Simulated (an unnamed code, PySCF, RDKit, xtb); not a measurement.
# TiN3H6Br: which of the isomers drawn lies lowest?, part 2 of 2

A sample of isomers of TiN3H6Br is drawn. Aim: find which of them has the lowest free energy at 298.15 K, then its properties. The sample is small against all isomers, and the most stable one of this formula need not be in it. One structure proposed beforehand is put among the starts (marked given), to see whether the search confirms or beats it.

xtb, the unnamed code and PySCF; isolated molecules. Earlier steps stand in the parts before.

### 11 c974 at CCSD(T)/def2-SVP

input.yaml

```yaml
crystal:
  periodic: [false, false, false]
  atoms:
    - symbol: Br
      position_ang: [1.369886, 2.693567, 0.668204]
    - symbol: "N"
      position_ang: [-1.501282, 0.657821, -0.700795]
    - symbol: "N"
      position_ang: [-0.021347, -0.562590, 1.879588]
    - symbol: "N"
      position_ang: [0.668596, -0.476606, -1.260147]
    - symbol: Ti
      position_ang: [0.185507, 0.570421, 0.381177]
    - symbol: H
      position_ang: [-2.197272, -0.086722, -0.752213]
    - symbol: H
      position_ang: [-1.642860, 1.285788, -1.493604]
    - symbol: H
      position_ang: [0.681738, -1.211824, 2.231968]
    - symbol: H
      position_ang: [-0.739001, -0.467988, 2.597871]
    - symbol: H
      position_ang: [0.922891, -0.055890, -2.155292]
    - symbol: H
      position_ang: [0.410157, -1.450096, -1.424537]
basis:
  gaussian:
    orbitals: def2-SVP
magnetization:
  spin_polarized: true
  initial_magnetization: 2
correlation:
  method: ccsd_t
  frozen_orbitals: {H: 0, Ti: 5, Br: 9, "N": 1}
scf:
  omitted_lower_state_checks: [cluster_reference]
```

The run is started by

```
dft run input.yaml --threads 2 --pin off --max-ram 6090MiB --events-out events.jsonl --progress --plain --runs-dir runs
```

The log of the run, shortened:

```text
Warning: RAYON_NUM_THREADS=2 ignored (pool sized by the plan → 2); use --threads N
Functional definition: HF
  name "HF"
[...]
1398 factors; integrals over basis functions are off by at most 1.3e-3 eV
[...]
mean field -97613.35634679 eV, -3587.2246810352 hartree, gradient 8.1e-6 eV, S^2 2.059836; 12 other end points of the search recorded, 0 dependent functions left out
17 core orbitals not correlated: weight in the atoms' cores, before any rotation towards them, 1.000 or more for the frozen orbitals, at most 0.000 for the correlated occupied ones
reference -97613.35634679 eV, -3587.2246810352 hartree; 26, 24 occupied and 92, 94 virtual orbitals, 1398 factors
second order -26.70025863 eV of doubles, -0.00000000 eV of singles
cycle   1  -27.16939892 eV  change   -6.6e-1 eV  update   1.4e-1
[...]
cycle  21  -28.14297745 eV  change    5.2e-5 eV  update   4.2e-5
perturbative correction -0.88614956 eV, -0.0325653956 hartree
WARN: these amplitudes may be one of several solutions (largest doubles amplitude 0.03, level shift 0.33 eV)
Total energy: -97642.38547380 eV, -3588.2914817760 hartree
Checks for a lower state left out: cluster_reference
```

It took 11 min on 2 threads of Arm Neoverse N1, shared host; peak memory 2.6 GiB.

### 12 Putting it together

Energies in kcal/mol from c104a; G adds the thermal terms to the CCSD(T)/def2-SVP + MP2/def2-TZVPP - MP2/def2-SVP energy. The columns left of the relaxed level are at the tight-binding geometries.

| label | SMILES | spin | HF/STO-3G | r2SCAN-D4/def2-SVP | PBE0-D4/def2-SVP | HF/def2-SVP | MP2/def2-SVP | CCSD(T)/def2-SVP + MP2/def2-TZVPP - MP2/def2-SVP | G | share at equilibrium | T1 |
| --- | --- | --- | --- | --- | --- | --- | --- | --- | --- | --- | --- |
| c104a | [NH2][Ti]([NH2])([NH2])[Br] | singlet | 0.0 | 0.0 | 0.0 | 0.0 | 0.0 | 0.0 | 0.0 | 100.0 % | 0.020 |
| c974 | [NH2][Ti]([NH2])([NH2])[Br] | triplet | 118.7 | 62.3 | 53.9 | 14.7 | 71.5 | 62.2 | 60.5 | < 0.1 % | 0.021 |

Lowest found: c104a, `[NH2][Ti]([NH2])([NH2])[Br]`, a singlet. Bond lengths: Br1–Ti5 2.404 Å, N2–Ti5 1.854 Å, N3–Ti5 1.854 Å, N4–Ti5 1.854 Å, N2–H6 1.019 Å, N2–H7 1.016 Å, N3–H8 1.019 Å, N3–H9 1.015 Å, N4–H10 1.019 Å, N4–H11 1.015 Å. Some angles: Br1–Ti5–N2 111.8°, Br1–Ti5–N3 111.8°, Br1–Ti5–N4 111.8°, N2–Ti5–N3 107.1°, N2–Ti5–N4 107.1°, N3–Ti5–N4 107.1°, Ti5–N2–H6 122.0°, Ti5–N2–H7 127.1°, Ti5–N3–H8 121.9°, Ti5–N3–H9 127.1°.

```xyz
11

Br    1.3057    2.4693    0.4451
N    -1.5404    0.6021   -0.5212
N     0.1207   -0.6529    1.6146
N     1.0777   -0.6496   -1.2104
Ti    0.2018    0.3677    0.0687
H    -2.1728    1.2695   -0.0828
H    -1.9608    0.2135   -1.3600
H     0.9278   -0.7719    2.2246
H    -0.7089   -1.0532    2.0421
H     1.4015   -0.2485   -2.0890
H     1.4129   -1.6029   -1.1108
```

### 13 Density, orbitals and dipole (PBE0/def2-SVPD)

input.yaml

```yaml
crystal:
  periodic: [false, false, false]
  atoms:
    - {symbol: Br, position_ang: [1.305711, 2.469327, 0.445076]}
    - {symbol: "N", position_ang: [-1.540427, 0.602077, -0.521233]}
    - {symbol: "N", position_ang: [0.120735, -0.652910, 1.614630]}
    - {symbol: N, position_ang: [1.077673, -0.649574, -1.210424]}
    - {symbol: Ti, position_ang: [0.201764, 0.367679, 0.068693]}
    - {symbol: H, position_ang: [-2.172831, 1.269459, -0.082781]}
    - {symbol: H, position_ang: [-1.960777, 0.213463, -1.359999]}
    - {symbol: H, position_ang: [0.927843, -0.771876, 2.224565]}
    - {symbol: H, position_ang: [-0.708915, -1.053163, 2.042078]}
    - {symbol: H, position_ang: [1.401507, -0.248533, -2.088992]}
    - {symbol: H, position_ang: [1.412916, -1.602949, -1.110815]}
basis:
  gaussian:
    orbitals: def2-SVPD
output:
  forces: true
  orbitals: {seedname: orbitals}
hamiltonian:
  xc: pbe0
```

The run is started by

```
dft run input.yaml --threads 2 --pin off --max-ram 6090MiB --events-out events.jsonl --progress --plain --runs-dir runs
```

The log of the run, shortened:

```text
Warning: RAYON_NUM_THREADS=2 ignored (pool sized by the plan → 2); use --threads N
[... 2 set-up lines as earlier in the session ...]
[...]
1807 factors; integrals over basis functions are off by at most 1.1e-3 eV
[...]
mean field -97701.07898787 eV, -3590.4484286343 hartree, gradient 2.2e-5 eV, S^2 0.000000; 0 other end points of the search recorded, 0 dependent functions left out
[...]
reference -97701.07904005 eV, -3590.4484305518 hartree; 42, 42 occupied and 141, 141 virtual orbitals, 1807 factors
Total energy: -97701.07904005 eV, -3590.4484305518 hartree
Atom 0 at     1.305711     2.469327     0.445076 Å, force     0.039211     0.074807     0.013417 eV/Å
Atom 1 at    -1.540427     0.602077    -0.521233 Å, force    -0.349436     0.059223    -0.129342 eV/Å
Atom 2 at     0.120735    -0.652910     1.614630 Å, force    -0.019371    -0.194740     0.323176 eV/Å
Atom 3 at     1.077673    -0.649574    -1.210424 Å, force     0.192032    -0.202715    -0.253855 eV/Å
Atom 4 at     0.201764     0.367679     0.068693 Å, force     0.118727     0.227366     0.040059 eV/Å
Atom 5 at    -2.172831     1.269459    -0.082781 Å, force     0.051407    -0.049761    -0.028289 eV/Å
Atom 6 at    -1.960777     0.213463    -1.359999 Å, force     0.034066     0.013671     0.068647 eV/Å
Atom 7 at     0.927843    -0.771876     2.224565 Å, force    -0.057443     0.010921    -0.050206 eV/Å
Atom 8 at    -0.708915    -1.053163     2.042078 Å, force     0.059379     0.020758    -0.045878 eV/Å
Atom 9 at     1.401507    -0.248533    -2.088992 Å, force    -0.027834    -0.025389     0.067335 eV/Å
Atom 10 at     1.412916    -1.602949    -1.110815 Å, force    -0.040738     0.065859    -0.005065 eV/Å
Dipole moment:    -0.327959    -0.624402    -0.111771 e Å
```

Run time: 17 s. Hardware: 2 threads of Arm Neoverse N1, shared host; peak memory 0.62 GiB.

### 14 Electronic excitations (TD-CAM-B3LYP/def2-SVPD)

An in-house driver calls PySCF's response routines at TD-CAM-B3LYP/def2-SVPD; it has no typed input.

The log of the run:

```text
coarse grid: 44976 points
cycle   1  E = -3591.0168579024  dE = -9.847e-01  |g| = 9.119e-01  |ddm| = 4.216e+00
cycle   2  E = -3589.6425186890  dE =  1.374e+00  |g| = 3.014e+00  |ddm| = 3.288e+00
cycle   3  E = -3591.1863852600  dE = -1.544e+00  |g| = 3.629e-01  |ddm| = 2.563e+00
cycle   4  E = -3591.2112080810  dE = -2.482e-02  |g| = 1.505e-01  |ddm| = 7.130e-01
cycle   5  E = -3591.2170394123  dE = -5.831e-03  |g| = 2.241e-02  |ddm| = 2.704e-01
cycle   6  E = -3591.2171630838  dE = -1.237e-04  |g| = 6.588e-03  |ddm| = 3.764e-02
cycle   7  E = -3591.2171718115  dE = -8.728e-06  |g| = 1.412e-03  |ddm| = 9.999e-03
final grid: 91536 points
cycle   8  E = -3591.2171649883  dE = -4.995e-07  |g| = 1.716e-03  |ddm| = 6.445e-03
cycle   9  E = -3591.2171625625  dE =  2.426e-06  |g| = 3.724e-03  |ddm| = 8.064e-03
cycle  10  E = -3591.2171658042  dE = -3.242e-06  |g| = 2.177e-04  |ddm| = 5.346e-03
cycle  11  E = -3591.2171658266  dE = -2.246e-08  |g| = 1.078e-04  |ddm| = 4.407e-04
cycle  12  E = -3591.2171658339  dE = -7.330e-09  |g| = 4.332e-05  |ddm| = 2.379e-04
cycle  13  E = -3591.2171658359  dE = -1.937e-09  |g| = 1.710e-05  |ddm| = 1.621e-04
cycle  14  E = -3591.2171658360  dE = -1.173e-10  |g| = 5.216e-06  |ddm| = 3.441e-05
converged SCF energy = -3591.2171658360

Static polarisability (au): isotropic 88.424, principal 84.407 84.409 96.457

Singlet excitations
state   eV       nm        f      main configurations
  1   4.5643    271.6   0.00007   H-2->L 0.55, H-1->L 0.15, H->L+1 0.15
  2   4.5646    271.6   0.00007   H-2->L+1 0.55, H->L 0.15, H-1->L+1 0.15
  3   4.6368    267.4   0.01833   H-1->L+1 0.22, H->L 0.22, H-3->L+1 0.14
  4   4.8434    256.0   0.01553   H-1->L 0.26, H->L+1 0.26, H->L 0.18
  5   4.8858    253.8   0.03106   H-2->L+1 0.36, H-1->L+1 0.23, H->L 0.23
  6   4.8858    253.8   0.03106   H-2->L 0.36, H->L+1 0.23, H-1->L 0.23
  7   5.4168    228.9   0.00995   H->L+2 0.51, H->L+3 0.16
  8   5.4169    228.9   0.00994   H-1->L+2 0.51, H-1->L+3 0.16

Triplet excitations (Tamm-Dancoff, eV): 4.0607 4.1445 4.1446
```

The roots found:

| excited state | energy (eV) | strength |
| --- | --- | --- |
| 1 | 4.564 | 0.0001 |
| 2 | 4.565 | 0.0001 |
| 3 | 4.637 | 0.0183 |
| 4 | 4.843 | 0.0155 |
| 5 | 4.886 | 0.0311 |
| 6 | 4.886 | 0.0311 |
| 7 | 5.417 | 0.0100 |
| 8 | 5.417 | 0.0099 |

### 15 NMR shieldings (GIAO PBE0/pcSseg-1)

An in-house driver calls PySCF's response routines at GIAO PBE0/pcSseg-1; it has no typed input.

The log of the run:

```text
coarse grid: 44976 points
cycle   1  E = -3590.3896375761  dE = -1.086e+00  |g| = 1.142e+00  |ddm| = 3.411e+00
cycle   2  E = -3587.7068008399  dE =  2.683e+00  |g| = 4.404e+00  |ddm| = 2.019e+00
cycle   3  E = -3590.4979207905  dE = -2.791e+00  |g| = 6.090e-01  |ddm| = 1.808e+00
cycle   4  E = -3590.5469595513  dE = -4.904e-02  |g| = 3.565e-01  |ddm| = 6.758e-01
cycle   5  E = -3590.5748013262  dE = -2.784e-02  |g| = 5.376e-02  |ddm| = 3.006e-01
cycle   6  E = -3590.5756102943  dE = -8.090e-04  |g| = 1.359e-02  |ddm| = 7.673e-02
cycle   7  E = -3590.5756231414  dE = -1.285e-05  |g| = 4.574e-03  |ddm| = 8.833e-03
cycle   8  E = -3590.5756272983  dE = -4.157e-06  |g| = 3.528e-04  |ddm| = 2.736e-03
final grid: 91536 points
cycle   9  E = -3590.5756667905  dE =  2.990e-08  |g| = 8.969e-04  |ddm| = 1.595e-03
cycle  10  E = -3590.5756652160  dE =  1.574e-06  |g| = 2.876e-03  |ddm| = 2.265e-03
cycle  11  E = -3590.5756669663  dE = -1.750e-06  |g| = 1.177e-04  |ddm| = 1.680e-03
cycle  12  E = -3590.5756669691  dE = -2.870e-09  |g| = 2.978e-05  |ddm| = 1.413e-04
cycle  13  E = -3590.5756669693  dE = -1.237e-10  |g| = 1.445e-05  |ddm| = 2.638e-05
converged SCF energy = -3590.5756669693

GIAO shielding tensors (ppm)
atom      isotropic    diamagn.    paramagn.     s11        s22        s33       span
  0 Br    1852.505    3125.195   -1272.690   1362.072   1362.303   2833.140   1471.068
  1 N       25.848     322.286    -296.438   -320.047    166.288    231.304    551.351
  2 N       25.856     322.284    -296.428   -320.012    166.266    231.314    551.327
  3 N       25.853     322.279    -296.426   -320.040    166.295    231.304    551.344
  4 Ti    -754.376    1602.611   -2356.988   -812.589   -812.512   -638.028    174.562
  5 H       23.587      30.694      -7.107     15.038     27.049     28.673     13.635
  6 H       23.705      31.055      -7.351     15.897     26.652     28.566     12.669
  7 H       23.586      30.678      -7.092     15.038     27.045     28.674     13.636
  8 H       23.707      31.052      -7.345     15.898     26.652     28.569     12.671
  9 H       23.586      30.685      -7.099     15.038     27.048     28.673     13.635
 10 H       23.705      31.042      -7.337     15.897     26.653     28.566     12.669
```

Isotropic shieldings (absolute, not shifts; non-relativistic, which misses 10 ppm and more beside bromine and heavier atoms):

| atoms | shielding (ppm) |
| --- | --- |
| Br1 | 1852.5 |
| N2 | 25.8 |
| N3 | 25.9 |
| N4 | 25.9 |
| Ti5 | -754.4 |
| H6 | 23.59 |
| H7 | 23.70 |
| H8 | 23.59 |
| H9 | 23.71 |
| H10 | 23.59 |
| H11 | 23.71 |

### 16 The cation at the same geometry (PBE0/def2-SVPD)

input.yaml

```yaml
crystal:
  periodic: [false, false, false]
  atoms:
    - {symbol: Br, position_ang: [1.305711, 2.469327, 0.445076]}
    - {symbol: N, position_ang: [-1.540427, 0.602077, -0.521233]}
    - {symbol: N, position_ang: [0.120735, -0.652910, 1.614630]}
    - {symbol: "N", position_ang: [1.077673, -0.649574, -1.210424]}
    - {symbol: Ti, position_ang: [0.201764, 0.367679, 0.068693]}
    - {symbol: H, position_ang: [-2.172831, 1.269459, -0.082781]}
    - {symbol: H, position_ang: [-1.960777, 0.213463, -1.359999]}
    - {symbol: H, position_ang: [0.927843, -0.771876, 2.224565]}
    - {symbol: H, position_ang: [-0.708915, -1.053163, 2.042078]}
    - {symbol: H, position_ang: [1.401507, -0.248533, -2.088992]}
    - {symbol: H, position_ang: [1.412916, -1.602949, -1.110815]}
basis:
  gaussian:
    orbitals: def2-SVPD
total_charge: 1
magnetization:
  spin_polarized: true
  initial_magnetization: 1
hamiltonian:
  xc: {name: PBE0}
```

The run is started by

```
dft run input.yaml --threads 2 --pin off --max-ram 6090MiB --events-out events.jsonl --progress --plain --runs-dir runs
```

The log of the run, shortened:

```text
Warning: RAYON_NUM_THREADS=2 ignored (pool sized by the plan → 2); use --threads N
[... 2 set-up lines as earlier in the session ...]
[...]
1807 factors; integrals over basis functions are off by at most 1.1e-3 eV
[...]
mean field -97691.68778520 eV, -3590.1033083018 hartree, gradient 2.1e-6 eV, S^2 0.785738; 8 other end points of the search recorded, 0 dependent functions left out
reference -97691.68784263 eV, -3590.1033104123 hartree; 42, 41 occupied and 141, 142 virtual orbitals, 1807 factors
Total energy: -97691.68784263 eV, -3590.1033104123 hartree
```

It took 5.2 min on 2 threads of Arm Neoverse N1, shared host; peak memory 1.1 GiB.

Difference from the parent: 9.39 eV.

### 17 The anion at the same geometry (PBE0/def2-SVPD)

Edit input.yaml of step 16 so:

```diff
@@ -4,3 +4,3 @@
     - {symbol: Br, position_ang: [1.305711, 2.469327, 0.445076]}
-    - {symbol: N, position_ang: [-1.540427, 0.602077, -0.521233]}
+    - {symbol: "N", position_ang: [-1.540427, 0.602077, -0.521233]}
     - {symbol: N, position_ang: [0.120735, -0.652910, 1.614630]}
@@ -15,9 +15,6 @@
 basis:
-  gaussian:
-    orbitals: def2-SVPD
-total_charge: 1
-magnetization:
-  spin_polarized: true
-  initial_magnetization: 1
-hamiltonian:
-  xc: {name: PBE0}
+  gaussian: {orbitals: def2-SVPD}
+total_charge: -1
+magnetization: {spin_polarized: true, initial_magnetization: 1}
+hamiltonian: {xc: {name: PBE0}}
+scf: {lower_state_search: "off"}
```

The run is started by

```
dft run input.yaml --threads 2 --pin off --max-ram 6090MiB --events-out events.jsonl --progress --plain --runs-dir runs
```

The log of the run, shortened:

```text
Warning: RAYON_NUM_THREADS=2 ignored (pool sized by the plan → 2); use --threads N
[... 2 set-up lines as earlier in the session ...]
[...]
1807 factors; integrals over basis functions are off by at most 1.1e-3 eV
[...]
mean field -97701.10087263 eV, -3590.4492328843 hartree, gradient 2.1e-6 eV, S^2 0.753106; 0 other end points of the search recorded, 0 dependent functions left out
reference -97701.10092407 eV, -3590.4492347746 hartree; 43, 42 occupied and 140, 141 virtual orbitals, 1807 factors
Total energy: -97701.10092407 eV, -3590.4492347746 hartree
Checks for a lower state left out: stability, starts, cluster_reference, orbital_swaps, neighbouring_geometries, increment
```

Wall time 32 s (2 threads of Arm Neoverse N1, shared host); peak memory 0.86 GiB.

Parent less the species with the added electron: 0.02 eV.

### 18 The triplet at the same geometry (PBE0/def2-SVPD)

input.yaml

```yaml
basis:
  gaussian:
    orbitals: def2-SVPD
crystal:
  periodic: [false, false, false]
  atoms:
    - {symbol: Br, position_ang: [1.305711, 2.469327, 0.445076]}
    - {symbol: N, position_ang: [-1.540427, 0.602077, -0.521233]}
    - {symbol: N, position_ang: [0.120735, -0.652910, 1.614630]}
    - {symbol: N, position_ang: [1.077673, -0.649574, -1.210424]}
    - {symbol: Ti, position_ang: [0.201764, 0.367679, 0.068693]}
    - {symbol: H, position_ang: [-2.172831, 1.269459, -0.082781]}
    - {symbol: H, position_ang: [-1.960777, 0.213463, -1.359999]}
    - {symbol: H, position_ang: [0.927843, -0.771876, 2.224565]}
    - {symbol: H, position_ang: [-0.708915, -1.053163, 2.042078]}
    - {symbol: H, position_ang: [1.401507, -0.248533, -2.088992]}
    - {symbol: H, position_ang: [1.412916, -1.602949, -1.110815]}
magnetization:
  spin_polarized: true
  initial_magnetization: 2
hamiltonian:
  xc: {name: PBE0}
```

The run is started by

```
dft run input.yaml --threads 2 --pin off --max-ram 6090MiB --events-out events.jsonl --progress --plain --runs-dir runs
```

The log of the run, shortened:

```text
Warning: RAYON_NUM_THREADS=2 ignored (pool sized by the plan → 2); use --threads N
[... 2 set-up lines as earlier in the session ...]
[...]
1807 factors; integrals over basis functions are off by at most 1.1e-3 eV
[...]
mean field -97697.09875381 eV, -3590.3021577305 hartree, gradient 2.9e-6 eV, S^2 2.012645; 16 other end points of the search recorded, 0 dependent functions left out
reference -97697.09880589 eV, -3590.3021596443 hartree; 43, 41 occupied and 140, 142 virtual orbitals, 1807 factors
Total energy: -97697.09880589 eV, -3590.3021596443 hartree
```

It took 8 min on 2 threads of Arm Neoverse N1, shared host; peak memory 1 GiB.

It lies 3.98 eV above the singlet.

### 19 Outcome

What follows sums up all 2 parts.

| quantity | value |
| --- | --- |
| lowest structure found | [NH2][Ti]([NH2])([NH2])[Br], singlet |
| next finalist | [NH2][Ti]([NH2])([NH2])[Br], triplet, 60.5 kcal/mol higher in G |
| share at equilibrium, among the finalists | 100.0 % |
| funnel | 7 starts, 5 minima at GFN2-xTB from these starts (6 with those found later), 5 screening runs, 3 relaxed, 2 ranked |
| dipole moment (PBE0/def2-SVPD) | 3.43 D |
| HOMO energy (PBE0/def2-SVPD) | -7.58 eV |
| LUMO energy (PBE0/def2-SVPD) | -1.47 eV |
| HOMO–LUMO gap (PBE0/def2-SVPD) | 6.11 eV |
| lowest excitation (TD-CAM-B3LYP/def2-SVPD) | 4.56 eV (f = 0.000) |
| lowest triplet excitation, same level, Tamm-Dancoff | 4.06 eV |
| vertical ionisation energy | 9.39 eV |
| vertical electron affinity | 0.02 eV |
| vertical triplet less singlet | +3.98 eV |

**Reading.** The lowest structure found is `[NH2][Ti]([NH2])([NH2])[Br]`. Among the finalists first place is clear (60.5 kcal/mol); structures outside the list aren't covered. HF/STO-3G, r2SCAN-D4/def2-SVP, PBE0-D4/def2-SVP, HF/def2-SVP and MP2/def2-SVP already put its bonding pattern lowest among the structures in one piece. The structure proposed beforehand is the winner. Lowest found is not proven lowest: the search is finite, and each finalist counts with one conformer. Only 1 drawn pattern was tried, so whole families of isomers are missing, and the result ranks this sample alone.
